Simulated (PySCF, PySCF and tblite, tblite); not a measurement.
# C5H12BN: a path driven as rotation about a bond, and NMR exchange

Aim: the barrier and rate of rotation about a bond in C5H12BN (`C=CB(C)N(C)C`), and what it does to NMR lines.

Programs: PySCF 2.14.0 with density-fitted response routines of our own, and tblite 0.8.0. All values are computed, except where a source is named. Atoms count from 0 throughout.

### 1 The molecule as given

19 atoms, charge 0, multiplicity 1; geometry from: force field or distance geometry start.

Bonds of the start (Å): B2–C3 1.62, B2–N4 1.55, C0–C1 1.35, C0–H7 1.08, C0–H8 1.08, C1–B2 1.56, C1–H9 1.08, C3–H10 1.10, C3–H11 1.11, C3–H12 1.10, C5–H13 1.12, C5–H14 1.12, C5–H15 1.11, C6–H16 1.11, C6–H17 1.12, C6–H18 1.11, N4–C5 1.46, N4–C6 1.48.

### 2 GFN2-xTB relaxation, start minimum

Job settings and geometry (Å):

```
{"job": {"xc": "GFN2-xTB", "basis": "xTB", "kind": "relax"}, "charge": 0, "multiplicity": 1}
C      2.516500    -0.534700     0.914400
C      1.935700     0.492100     0.255400
B      0.471100     0.419400    -0.267100
C     -0.170100     1.756300    -0.911100
N     -0.432500    -0.772000     0.137000
C     -1.390300    -0.383200     1.174900
C     -1.135400    -1.322200    -1.037800
H      1.976900    -1.451800     1.108900
H      3.536000    -0.448600     1.267600
H      2.513100     1.390300     0.099800
H      0.631400     2.386600    -1.324200
H     -0.710400     2.312900    -0.113500
H     -0.879900     1.493900    -1.707800
H     -0.840900     0.014000     2.062400
H     -2.107800     0.393500     0.814700
H     -1.960200    -1.272100     1.527500
H     -0.413400    -1.582000    -1.836500
H     -1.654600    -2.270500    -0.744200
H     -1.894900    -0.613000    -1.427800
```

Command:

```
$ OMP_NUM_THREADS=1 python ens_run.py task.json out
```

One launch serves the whole session.

Output:

```text
step      E/eV     max force
  0    -569.22693    1.349
  1    -569.32809    0.837
  2    -569.39910    0.616
  3    -569.41933    0.275
  4    -569.42982    0.228
  5    -569.43753    0.252
  6    -569.44766    0.221
  7    -569.45351    0.204
  8    -569.45791    0.199
  9    -569.46139    0.146
 10    -569.46519    0.179
 11    -569.46953    0.181
 12    -569.47505    0.197
 13    -569.48187    0.236
 14    -569.48982    0.223
 15    -569.49864    0.251
 16    -569.50819    0.245
 17    -569.51747    0.234
 18    -569.52584    0.226
 19    -569.53552    0.288
 20    -569.54967    0.333
 21    -569.57012    0.412
 22    -569.59799    0.511
 23    -569.63411    0.561
 24    -569.68076    0.612
 25    -569.68453    1.246
 26    -569.77298    0.734
 27    -569.83285    0.477
 28    -569.89829    0.476
 29    -569.92326    0.523
 30    -569.96700    0.459
 31    -569.99265    0.368
 32    -570.01070    0.416
 33    -570.02310    0.327
 34    -570.03395    0.261
 35    -570.06185    0.350
 36    -570.07730    0.337
 37    -570.09841    0.278
 38    -570.11269    0.325
 39    -570.13148    0.388
 40    -570.15559    0.479
 41    -570.18321    0.392
 42    -570.21255    0.318
 43    -570.23474    0.313
 44    -570.26185    0.498
 45    -570.28894    0.413
 46    -570.30855    0.388
 47    -570.32092    0.322
 48    -570.33213    0.236
 49    -570.34217    0.234
 50    -570.35370    0.225
 51    -570.36271    0.255
 52    -570.37133    0.256
 53    -570.37951    0.247
 54    -570.38744    0.282
 55    -570.39606    0.172
 56    -570.40273    0.186
 57    -570.40659    0.113
 58    -570.40871    0.102
 59    -570.41098    0.095
 60    -570.41341    0.094
 61    -570.41583    0.119
 62    -570.41781    0.097
 63    -570.41938    0.098
 64    -570.42103    0.136
 65    -570.42312    0.150
 66    -570.42554    0.135
 67    -570.42743    0.111
 68    -570.42875    0.113
 69    -570.42993    0.114
 70    -570.43141    0.111
 71    -570.43301    0.094
 72    -570.43459    0.075
 73    -570.43606    0.105
 74    -570.43752    0.116
 75    -570.43887    0.086
 76    -570.44009    0.089
 77    -570.44125    0.079
 78    -570.44224    0.059
 79    -570.44312    0.062
 80    -570.44392    0.064
 81    -570.44476    0.058
 82    -570.44561    0.071
 83    -570.44652    0.070
 84    -570.44743    0.078
 85    -570.44829    0.076
 86    -570.44904    0.068
 87    -570.44970    0.071
 88    -570.45022    0.047
 89    -570.45070    0.059
 90    -570.45111    0.062
 91    -570.45151    0.042
 92    -570.45176    0.037
 93    -570.45202    0.033
 94    -570.45230    0.038
 95    -570.45269    0.048
 96    -570.45322    0.045
 97    -570.45391    0.056
 98    -570.45474    0.063
 99    -570.45566    0.054
100    -570.45652    0.061
101    -570.45723    0.059
102    -570.45774    0.075
103    -570.45832    0.052
104    -570.45885    0.044
105    -570.45912    0.030
106    -570.45931    0.022
107    -570.45941    0.023
108    -570.45952    0.023
109    -570.45964    0.025
110    -570.45980    0.028
111    -570.45997    0.036
112    -570.46011    0.029
113    -570.46023    0.025
114    -570.46036    0.024
115    -570.46051    0.027
116    -570.46070    0.035
117    -570.46090    0.038
118    -570.46114    0.034
119    -570.46144    0.036
120    -570.46188    0.039
121    -570.46233    0.040
122    -570.46274    0.050
123    -570.46313    0.057
124    -570.46373    0.060
125    -570.46449    0.068
126    -570.46596    0.093
127    -570.46688    0.108
128    -570.46857    0.112
129    -570.46983    0.149
130    -570.47150    0.091
131    -570.47235    0.082
132    -570.47341    0.078
133    -570.47410    0.079
134    -570.47474    0.096
135    -570.47521    0.087
136    -570.47578    0.107
137    -570.47639    0.062
138    -570.47701    0.055
139    -570.47735    0.053
140    -570.47793    0.062
141    -570.47849    0.064
142    -570.47871    0.103
143    -570.47926    0.052
144    -570.47975    0.048
145    -570.48019    0.037
146    -570.48040    0.034
147    -570.48060    0.037
148    -570.48084    0.038
149    -570.48109    0.032
150    -570.48134    0.028
151    -570.48157    0.044
152    -570.48178    0.045
153    -570.48203    0.047
154    -570.48230    0.033
155    -570.48254    0.032
156    -570.48269    0.028
157    -570.48286    0.025
158    -570.48297    0.021
159    -570.48306    0.022
160    -570.48314    0.025
161    -570.48322    0.017
162    -570.48328    0.020
163    -570.48333    0.021
164    -570.48337    0.018
165    -570.48341    0.014
166    -570.48345    0.013
167    -570.48349    0.014
168    -570.48354    0.017
169    -570.48360    0.021
170    -570.48367    0.024
171    -570.48378    0.026
172    -570.48392    0.026
173    -570.48409    0.028
174    -570.48425    0.027
175    -570.48438    0.030
176    -570.48451    0.027
177    -570.48462    0.025
178    -570.48472    0.028
179    -570.48480    0.022
180    -570.48486    0.017
181    -570.48490    0.016
182    -570.48494    0.016
183    -570.48497    0.013
184    -570.48499    0.006
185    -570.48499    0.006
186    -570.48500    0.003
187    -570.48500    0.002
```

Run time: 1.1 s. Hardware: 1 thread of Arm Neoverse V1, shared host.

The energy fell by 1.258 eV, and the atoms moved 1.16 Å (root mean square).

### 3 Relaxed scan, rotation

Job settings and geometry (Å):

```
{"job": {"xc": "GFN2-xTB", "basis": "xTB", "coordinate": [["t", [1, 2, 4, 5], 0.25], ["t", [1, 2, 4, 6], 0.25], ["t", [3, 2, 4, 5], 0.25], ["t", [3, 2, 4, 6], 0.25]], "kind": "drive"}, "charge": 0, "multiplicity": 1}
C      2.330311    -0.196770     1.215409
C      1.491101     0.730746     0.775631
B      0.316186     0.526322    -0.248004
C      0.390409     1.346553    -1.616392
N     -0.749785    -0.317662     0.028110
C     -0.909764    -1.054944     1.261622
C     -1.855455    -0.567023    -0.869334
H      2.236976    -1.230279     0.918604
H      3.158011     0.023105     1.874135
H      1.674025     1.752954     1.097711
H      1.274998     1.977175    -1.663179
H     -0.473748     1.996572    -1.747049
H      0.426129     0.685929    -2.481402
H     -0.106593    -0.807534     1.949452
H     -1.868495    -0.808181     1.729625
H     -0.894730    -2.133025     1.070797
H     -1.720665    -0.026755    -1.800155
H     -1.929633    -1.636644    -1.091406
H     -2.799081    -0.251288    -0.411636
```

Output:

```text
point  coordinate     E/eV
  0    -74.300     -570.43945
  1    -60.100     -570.30987
  2    -45.700     -570.10041
  3    -31.100     -569.82649
  4    -15.200     -569.56213
  5      1.800     -569.47111
  6     18.500     -569.62629
  7     34.000     -569.91169
  8     48.400     -570.16047
  9     62.700     -570.33626
 10     77.000     -570.42874
 11     91.300     -570.44754
```

Wall time 4 s (1 thread of Arm Neoverse V1, shared host).

The highest point is number 5, 22.3 kcal/mol above the first.

### 4 Nudged elastic band, leg 1

The job, as its differences from that of step 3:

```diff
@@ -1,2 +1,2 @@
-{"job": {"xc": "GFN2-xTB", "basis": "xTB", "coordinate": [["t", [1, 2, 4, 5], 0.25], ["t", [1, 2, 4, 6], 0.25], ["t", [3, 2, 4, 5], 0.25], ["t", [3, 2, 4, 6], 0.25]], "kind": "drive"}, "charge": 0, "multiplicity": 1}
+{"job": {"xc": "GFN2-xTB", "basis": "xTB", "kind": "neb"}, "charge": 0, "multiplicity": 1}
 C      2.330311    -0.196770     1.215409
```

Output:

```text
image   E - E0 / eV
  0       0.0000
  1       0.2116
  2       0.7834
  3       0.9996
  4       0.3651
  5       0.0590
  6       0.0000
```

Run time: 3.2 s. Hardware: 1 thread of Arm Neoverse V1, shared host; peak memory 0.2 GiB.

The highest point is number 3, 23.1 kcal/mol above the first.

### 5 Saddle search, leg 1

Job settings and geometry (Å):

```
{"job": {"xc": "GFN2-xTB", "basis": "xTB", "kind": "saddle"}, "charge": 0, "multiplicity": 1}
C      2.403360    -0.687391     0.702312
C      1.908471     0.354617     0.035751
B      0.381568     0.571236    -0.180823
C     -0.118571     1.940501    -0.804289
N     -0.524102    -0.522670     0.181444
C     -1.505280    -0.308498     1.218186
C     -1.004402    -1.380077    -0.875611
H      1.752508    -1.481482     1.030967
H      3.450727    -0.792550     0.944616
H      2.602359     1.134783    -0.261962
H      0.467380     2.807416    -0.509399
H     -1.170098     2.162402    -0.645792
H      0.021787     1.834324    -1.883878
H     -1.043643     0.245600     2.034045
H     -2.404701     0.233366     0.886256
H     -1.821208    -1.283945     1.601775
H     -0.247143    -1.459638    -1.652615
H     -1.221343    -2.379743    -0.485824
H     -1.927668    -0.988251    -1.335160
```

Output:

```text
step      E/eV     max force
  0    -569.48541   0.0591
  1    -569.48334   0.1182
  2    -569.48545   0.0578
  3    -569.48483   0.0595
  4    -569.48193   0.1066
  5    -569.48436   0.0573
  6    -569.48307   0.0492
  7    -569.48091   0.0546
  8    -569.47856   0.0608
  9    -569.47536   0.0421
 10    -569.47098   0.0654
 11    -569.47100   0.0458
 12    -569.47113   0.0051
 13    -569.47105   0.0762
 14    -569.47123   0.0112
 15    -569.47120   0.0617
 16    -569.47130   0.0030
lowest wavenumbers (cm-1): -161.7 46.3 70.2 134.9 149.4 183.5
```

It took 5.1 s on 1 thread of Arm Neoverse V1, shared host; peak memory 0.2 GiB.

Point group C1; 1 imaginary mode, 162i cm⁻¹, carried by C3, C6, C5, C1. Steps downhill from it reached both ends.

### 6 Saddle search, other pyramid

Job settings and geometry (Å):

```
{"job": {"xc": "GFN2-xTB", "basis": "xTB", "kind": "saddle"}, "charge": 0, "multiplicity": 1}
C      2.458990    -0.663130     0.713799
C      1.920460     0.403114     0.124286
B      0.397469     0.524554    -0.172429
C     -0.160183     1.828818    -0.881150
N     -0.473602    -0.606018     0.211496
C     -0.244347    -1.836452    -0.515617
C     -0.591880    -0.833194     1.636289
H      1.833545    -1.490579     1.007177
H      3.514579    -0.755064     0.923828
H      2.584465     1.215692    -0.155134
H      0.187187     2.730971    -0.379739
H     -1.245176     1.874731    -0.939613
H      0.224090     1.885741    -1.899886
H     -0.202148    -1.617872    -1.581414
H      0.689788    -2.346649    -0.227489
H     -1.075393    -2.522449    -0.331500
H     -0.808971     0.112213     2.130900
H     -1.418890    -1.523439     1.822502
H      0.318942    -1.261186     2.086859
```

Output:

```text
step      E/eV     max force
  0    -569.23775   0.4644
  1    -569.31413   0.2987
  2    -569.36337   0.2190
  3    -569.39092   0.2624
  4    -569.40505   0.2890
  5    -569.40097   0.3506
  6    -569.41253   0.0368
  7    -569.41252   0.0737
  8    -569.41283   0.0181
  9    -569.41274   0.0908
 10    -569.41293   0.0208
 11    -569.41301   0.0045
 12    -569.41307   0.0271
 13    -569.41305   0.0036
lowest wavenumbers (cm-1): -189.5 26.3 68.6 138.3 146.7 176.4
```

Run time: 5.9 s. Hardware: 1 thread of Arm Neoverse V1, shared host; peak memory 0.2 GiB.

Point group C1; 1 imaginary mode, 190i cm⁻¹, carried by C1, C3, C6, C5. It was not shown to link both ends.

[end of part 1 of 2]
